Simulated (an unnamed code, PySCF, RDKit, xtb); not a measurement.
# CHFSnZn: from the formula to a structure, part 2 of 2

Task: start from the formula CHFSnZn, draw up candidate structures, narrow them down in stages, and characterise the one that lies lowest at 400 K.

xtb, the unnamed code and PySCF; isolated molecules. The steps go on from the part before.

### 12 Putting it together

Energies in kcal/mol from c073a; G adds the thermal terms to the CCSD(T)/def2-SVP + MP2/def2-TZVPP - MP2/def2-SVP energy.

```csv
label,SMILES,spin,B3LYP-D3(BJ)/def2-SVP,HF/def2-SVP,MP2/def2-SVP,CCSD(T)/def2-SVP + MP2/def2-TZVPP - MP2/def2-SVP,G,share at equilibrium,T1
c073a,[F][Zn][CH]=[Sn],singlet,0.0,0.0,0.0,0.0,0.0,100.0 %,0.016
c110,[CH]1[Zn][F][Sn]1 ‡,singlet,6.6,15.2,9.2,12.5,14.1,< 0.1 %,0.018
c058a,[F][CH][Sn][Zn] ‡,singlet,24.8,37.4,39.9,34.3,34.6,< 0.1 %,0.013
```

‡ marks the bonded skeleton alone, with all bonds drawn single: no Lewis structure was assigned that passes a check against the bond lengths.

Lowest found: c073a, `[F][Zn][CH]=[Sn]`, a singlet of point group Cs. Bond lengths: C1–Sn3 1.995 Å, C1–Zn4 1.899 Å, F2–Zn4 1.754 Å, C1–H5 1.102 Å. Angles: Sn3–C1–Zn4 119.3°, C1–Zn4–F2 178.5°, Sn3–C1–H5 127.6°, Zn4–C1–H5 113.1°.

```xyz
5

C    -1.7051   -1.2213    2.0688
F    -0.1836   -1.1170   -1.2507
Sn   -3.4163   -0.2392    2.3654
Zn   -0.8965   -1.1807    0.3510
H    -1.1348   -1.8147    2.8018
```

### 13 Density, orbitals and dipole (PBE0/def2-TZVPD)

input.yaml reads:

```yaml
basis:
  gaussian:
    orbitals: def2-TZVPD
crystal:
  periodic: [false, false, false]
  atoms:
    - {symbol: C, position_ang: [-1.705081, -1.221306, 2.068816]}
    - {symbol: F, position_ang: [-0.183627, -1.116998, -1.250729]}
    - {symbol: Sn, position_ang: [-3.416292, -0.239206, 2.365406]}
    - {symbol: Zn, position_ang: [-0.896502, -1.180685, 0.350991]}
    - {symbol: H, position_ang: [-1.134783, -1.814685, 2.801798]}
hamiltonian:
  xc: pbe0
output: {forces: true, orbitals: {seedname: orbitals}}
```

Run with:

```
$ dft run input.yaml --threads 1 --pin off --max-ram 2610MiB --events-out events.jsonl --progress --plain --runs-dir runs
```

What it wrote, shortened:

```text
Warning: RAYON_NUM_THREADS=1 ignored (pool sized by the plan → 1); use --threads N
Functional definition: PBE0
  name "PBE0"
[...]
1447 factors; their error is unknown
[...]
mean field -58012.19007692 eV, -2131.9086632522 hartree, gradient 7.3e-5 eV, S^2 0.000000; 0 other end points of the search recorded, 0 dependent functions left out
[...]
reference -58012.19011616 eV, -2131.9086646941 hartree; 34, 34 occupied and 159, 159 virtual orbitals, 1447 factors
Total energy: -58012.19011616 eV, -2131.9086646941 hartree
Atom 0 at    -1.705081    -1.221306     2.068816 Å, force    -0.181439     0.094233     0.062494 eV/Å
Atom 1 at    -0.183627    -1.116998    -1.250729 Å, force     0.037932     0.004204    -0.087728 eV/Å
Atom 2 at    -3.416292    -0.239206     2.365406 Å, force     0.472485    -0.269563    -0.086926 eV/Å
Atom 3 at    -0.896502    -1.180685     0.350991 Å, force    -0.156436    -0.005268     0.324153 eV/Å
Atom 4 at    -1.134783    -1.814685     2.801798 Å, force    -0.172542     0.176394    -0.211993 eV/Å
Dipole moment:    -0.522278     0.107395     0.691880 e Å
```

Run time: 16 s. Hardware: 1 thread of Arm Neoverse V1, shared host; peak memory 0.54 GiB.

### 14 Frequencies after a tight-binding relaxation (GFN2-xTB)

start.xyz reads:

```xyz
5
c073a
C     -1.705081    -1.221306     2.068816
F     -0.183627    -1.116998    -1.250729
Sn    -3.416292    -0.239206     2.365406
Zn    -0.896502    -1.180685     0.350991
H     -1.134783    -1.814685     2.801798
```

Run with:

```
$ xtb start.xyz --gfn 2 --ohess tight
```

What it wrote, shortened:

```text
* xtb version 6.7.1
[...]
          :  # basis functions                  23          :
[...]
          :  # electrons                        18          :
[...]
          :  Hamiltonian                  GFN2-xTB          :
[...]
          :  net charge                          0          :
          :  unpaired electrons                  0          :
[...]
   *** convergence criteria satisfied after 15 iterations ***
[...]
   *** GEOMETRY OPTIMIZATION CONVERGED AFTER 17 ITERATIONS ***
[...]
   *** convergence criteria satisfied after 3 iterations ***
[...]
         ::                     SUMMARY                     ::
         :::::::::::::::::::::::::::::::::::::::::::::::::::::
         :: total energy             -10.004902376586 Eh    ::
         :: gradient norm              0.000297950421 Eh/a0 ::
         :: HOMO-LUMO gap              2.252575522444 eV    ::
         ::.................................................::
         :: SCC energy               -10.043762386272 Eh    ::
         :: -> isotropic ES            0.080362458519 Eh    ::
         :: -> anisotropic ES         -0.000451931801 Eh    ::
         :: -> anisotropic XC         -0.001824346532 Eh    ::
         :: -> dispersion             -0.003157755512 Eh    ::
         :: repulsion energy           0.038860009685 Eh    ::
         :: add. restraining           0.000000000000 Eh    ::
         :: total charge              -0.000000000000 e     ::
         :::::::::::::::::::::::::::::::::::::::::::::::::::::
[...]
         9        2.0000           -0.3795931             -10.3293 (HOMO)
        10                         -0.2968124              -8.0767 (LUMO)
[...]
     #   Z          covCN         q      C6AA      α(0)
     1   6          2.649    -0.194    33.099     9.412
     2   9          0.675    -0.422    13.822     4.389
     3  50          1.604     0.204   462.266    46.269
     4  30          2.214     0.303   121.522    21.534
     5   1          0.926     0.110     1.698     2.038
[...]
          | TOTAL ENERGY              -10.004902376586 Eh   |
          | TOTAL ENTHALPY             -9.983858589563 Eh   |
          | TOTAL FREE ENERGY         -10.024185276412 Eh   |
          | GRADIENT NORM               0.000297966084 Eh/α |
[...]
```

### 15 Electronic excitations (TD-B3LYP/def2-SVPD)

An in-house driver calls PySCF's response routines at TD-B3LYP/def2-SVPD; it has no typed input.

What it wrote:

```text
coarse grid: 28424 points
cycle   1  E = -2126.9980477631  dE = -1.816e+01  |g| = 4.443e+00  |ddm| = 1.074e+01
cycle   2  E = -2061.5739905414  dE =  6.542e+01  |g| = 9.099e+00  |ddm| = 4.032e+01
cycle   3  E = -2118.9424335475  dE = -5.737e+01  |g| = 5.641e+00  |ddm| = 3.790e+01
cycle   4  E = -2130.8978513749  dE = -1.196e+01  |g| = 2.403e+00  |ddm| = 6.450e+00
cycle   5  E = -2131.3282876507  dE = -4.304e-01  |g| = 1.801e+00  |ddm| = 4.919e+00
cycle   6  E = -2131.1530460443  dE =  1.752e-01  |g| = 1.478e+00  |ddm| = 2.630e+00
cycle   7  E = -2131.9745335075  dE = -8.215e-01  |g| = 3.321e-01  |ddm| = 1.595e+00
cycle   8  E = -2131.9996626308  dE = -2.513e-02  |g| = 1.728e-01  |ddm| = 5.687e-01
cycle   9  E = -2132.0090738909  dE = -9.411e-03  |g| = 5.672e-02  |ddm| = 1.953e-01
cycle  10  E = -2132.0103722262  dE = -1.298e-03  |g| = 1.174e-02  |ddm| = 1.176e-01
cycle  11  E = -2132.0104023906  dE = -3.016e-05  |g| = 2.926e-03  |ddm| = 1.960e-02
cycle  12  E = -2132.0104056569  dE = -3.266e-06  |g| = 8.081e-04  |ddm| = 6.276e-03
final grid: 55272 points
cycle  13  E = -2132.0103780844  dE =  9.610e-08  |g| = 1.067e-03  |ddm| = 3.182e-03
cycle  14  E = -2132.0103765769  dE =  1.508e-06  |g| = 2.440e-03  |ddm| = 4.231e-03
cycle  15  E = -2132.0103784040  dE = -1.827e-06  |g| = 5.106e-04  |ddm| = 2.978e-03
cycle  16  E = -2132.0103784948  dE = -9.075e-08  |g| = 9.076e-05  |ddm| = 7.163e-04
cycle  17  E = -2132.0103784960  dE = -1.251e-09  |g| = 9.380e-06  |ddm| = 1.027e-04
cycle  18  E = -2132.0103784960  dE = -4.547e-11  |g| = 4.762e-06  |ddm| = 1.947e-05
converged SCF energy = -2132.0103784960

Static polarisability (au): isotropic 84.873, principal 64.795 68.106 121.716

Singlet excitations
state   eV       nm        f      main configurations
  1   1.8566    667.8   0.00031   H->L 1.00
  2   3.0796    402.6   0.01318   H-1->L 0.92
  3   3.9035    317.6   0.12387   H->L+1 0.79, H-2->L 0.08
  4   4.0300    307.7   0.01464   H-1->L+1 0.98
  5   4.2652    290.7   0.04223   H->L+2 0.99
  6   5.0477    245.6   0.00290   H->L+3 0.98
  7   5.3826    230.3   0.00340   H-1->L+2 0.51, H-2->L 0.37, H->L+4 0.10
  8   5.6089    221.0   0.10596   H-2->L 0.42, H-1->L+2 0.18, H-4->L 0.17

Triplet excitations (Tamm-Dancoff, eV): 1.5703 2.0587 2.3803
```

The roots found:

```
excited state  energy (eV)  strength
            1        1.857    0.0003
            2        3.080    0.0132
            3        3.904    0.1239
            4        4.030    0.0146
            5        4.265    0.0422
            6        5.048    0.0029
            7        5.383    0.0034
            8        5.609    0.1060
```

### 16 The cation at the same geometry (PBE0/def2-TZVPD)

input.yaml, as its differences from that of step 13:

```diff
@@ -12,3 +12,6 @@
 hamiltonian:
-  xc: pbe0
-output: {forces: true, orbitals: {seedname: orbitals}}
+  xc: {name: PBE0}
+total_charge: 1
+magnetization:
+  spin_polarized: true
+  initial_magnetization: 1
```

Run with:

```
$ dft run input.yaml --threads 1 --pin off --max-ram 2610MiB --events-out events.jsonl --progress --plain --runs-dir runs
```

What it wrote:

```text
Warning: RAYON_NUM_THREADS=1 ignored (pool sized by the plan → 1); use --threads N
Functional definition: PBE0
  name "PBE0"
  parameter a = 0.25
  parameter kappa = 0.804
  parameter beta = 0.06672455060314922
  exchange = (1 - a)*pbe_x(kappa = kappa, mu = beta*pi^2/3) + a*exact_x
  correlation = pbe_c(beta = beta)
1447 factors; their error is unknown
mean field evaluation 1: about -57971.1245 eV, gradient 8.8e1 eV
mean field evaluation 2: about -57572.9613 eV, gradient 2.1e2 eV
mean field evaluation 4: about -58000.0235 eV, gradient 2.5e1 eV
mean field evaluation 8: about -58003.6317 eV, gradient 2.5e0 eV
mean field evaluation 16: about -58004.1965 eV, gradient 3.3e-2 eV
mean field evaluation 32: about -58003.4583 eV, gradient 4.7e0 eV
mean field -58004.19648307 eV, -2131.6149040964 hartree, gradient 1.4e-5 eV, S^2 0.754285; 2 other end points of the search recorded, 0 dependent functions left out
reference -58004.19652382 eV, -2131.6149055938 hartree; 34, 33 occupied and 159, 160 virtual orbitals, 1447 factors
Total energy: -58004.19652382 eV, -2131.6149055938 hartree
```

Run time: 26 s. Hardware: 1 thread of Arm Neoverse V1, shared host; peak memory 0.67 GiB.

Difference from the parent: 7.99 eV.

### 17 The anion at the same geometry (PBE0/def2-TZVPD)

input.yaml reads:

```yaml
basis:
  gaussian: {orbitals: def2-TZVPD}
crystal:
  periodic: [false, false, false]
  atoms:
    - symbol: C
      position_ang: [-1.705081, -1.221306, 2.068816]
    - symbol: F
      position_ang: [-0.183627, -1.116998, -1.250729]
    - symbol: Sn
      position_ang: [-3.416292, -0.239206, 2.365406]
    - symbol: Zn
      position_ang: [-0.896502, -1.180685, 0.350991]
    - symbol: H
      position_ang: [-1.134783, -1.814685, 2.801798]
total_charge: -1
magnetization: {spin_polarized: true, initial_magnetization: 1}
hamiltonian: {xc: {name: PBE0}}
scf: {lower_state_search: off}
```

Run with:

```
$ dft run input.yaml --threads 1 --pin off --max-ram 2610MiB --events-out events.jsonl --progress --plain --runs-dir runs
```

What it wrote, shortened:

```text
Warning: RAYON_NUM_THREADS=1 ignored (pool sized by the plan → 1); use --threads N
Functional definition: PBE0
  name "PBE0"
[...]
1447 factors; their error is unknown
[...]
mean field -58013.49521237 eV, -2131.9566260953 hartree, gradient 8.5e-6 eV, S^2 0.763887; 0 other end points of the search recorded, 0 dependent functions left out
reference -58013.49526016 eV, -2131.9566278513 hartree; 35, 34 occupied and 158, 159 virtual orbitals, 1447 factors
Total energy: -58013.49526016 eV, -2131.9566278513 hartree
Checks for a lower state left out: stability, starts, cluster_reference, orbital_swaps, neighbouring_geometries, increment
```

Run time: 15 s. Hardware: 1 thread of Arm Neoverse V1, shared host; peak memory 0.57 GiB.

Parent less the species with the added electron: 1.31 eV.

### 18 The triplet at the same geometry (PBE0/def2-TZVPD)

input.yaml, as its differences from that of step 17:

```diff
@@ -1,3 +1 @@
-basis:
-  gaussian: {orbitals: def2-TZVPD}
 crystal:
@@ -15,5 +13,5 @@
       position_ang: [-1.134783, -1.814685, 2.801798]
-total_charge: -1
-magnetization: {spin_polarized: true, initial_magnetization: 1}
-hamiltonian: {xc: {name: PBE0}}
-scf: {lower_state_search: off}
+basis:
+  gaussian: {orbitals: def2-TZVPD}
+hamiltonian: {xc: pbe0}
+magnetization: {spin_polarized: true, initial_magnetization: 2}
```

Run with:

```
$ dft run input.yaml --threads 1 --pin off --max-ram 2610MiB --events-out events.jsonl --progress --plain --runs-dir runs
```

What it wrote:

```text
Warning: RAYON_NUM_THREADS=1 ignored (pool sized by the plan → 1); use --threads N
Functional definition: PBE0
  name "PBE0"
  parameter a = 0.25
  parameter kappa = 0.804
  parameter beta = 0.06672455060314922
  exchange = (1 - a)*pbe_x(kappa = kappa, mu = beta*pi^2/3) + a*exact_x
  correlation = pbe_c(beta = beta)
1447 factors; their error is unknown
mean field evaluation 1: about -57995.3869 eV, gradient 6.0e1 eV
mean field evaluation 2: about -57933.7264 eV, gradient 1.2e2 eV
mean field evaluation 4: about -58008.4335 eV, gradient 2.0e1 eV
mean field evaluation 8: about -58009.7326 eV, gradient 3.4e-1 eV
mean field evaluation 16: about -58010.0762 eV, gradient 2.1e0 eV
mean field evaluation 32: about -58010.7022 eV, gradient 9.1e-1 eV
mean field -58010.76995064 eV, -2131.8564745738 hartree, gradient 1.3e-5 eV, S^2 2.007986; 4 other end points of the search recorded, 0 dependent functions left out
reference -58010.76999187 eV, -2131.8564760891 hartree; 35, 33 occupied and 158, 160 virtual orbitals, 1447 factors
Total energy: -58010.76999187 eV, -2131.8564760891 hartree
```

Wall time 44 s (1 thread of Arm Neoverse V1, shared host); peak memory 0.67 GiB.

It lies 1.42 eV above the singlet.

### 19 What came out

What follows sums up all 2 parts.

| quantity | value |
| --- | --- |
| lowest structure found | [F][Zn][CH]=[Sn], singlet, Cs |
| next finalist | [CH]1[Zn][F][Sn]1 ‡, singlet, 14.1 kcal/mol higher in G |
| share at equilibrium, among the finalists | 100.0 % |
| funnel | 34 starts, 18 minima at GFN2-xTB, 9 screening runs, 3 relaxed, 3 ranked |
| harmonic wavenumbers, lowest and highest (B3LYP-D3(BJ)/def2-SVP) | 55 and 3119 cm⁻¹ |
| rotational constants, same geometry | 0.5969, 0.02374, 0.02283 cm⁻¹ |
| dipole moment (PBE0/def2-TZVPD) | 4.20 D |
| HOMO energy (PBE0/def2-TZVPD) | -6.27 eV |
| LUMO energy (PBE0/def2-TZVPD) | -2.91 eV |
| HOMO–LUMO gap (PBE0/def2-TZVPD) | 3.37 eV |
| lowest excitation (TD-B3LYP/def2-SVPD) | 1.86 eV (f = 0.000) |
| strongest of the states computed, same level | 3.90 eV (f = 0.124) |
| lowest triplet excitation, same level, Tamm-Dancoff | 1.57 eV |
| vertical ionisation energy | 7.99 eV |
| vertical electron affinity | 1.31 eV |
| vertical triplet less singlet | +1.42 eV |

In words: `[F][Zn][CH]=[Sn]` comes out lowest. The margin of 14.1 kcal/mol over the next finalist is beyond the usual error of the last level; it says nothing of structures that weren't ranked. B3LYP-D3(BJ)/def2-SVP, HF/def2-SVP and MP2/def2-SVP already put its bonding pattern lowest among the structures in one piece. Spin-orbit coupling, which matters for elements this heavy, is left out. The search is not exhaustive (a finite list of starts, one conformer a finalist), so a lower isomer can't be ruled out.

‡ marks the bonded skeleton alone, with all bonds drawn single: no Lewis structure was assigned that passes a check against the bond lengths.
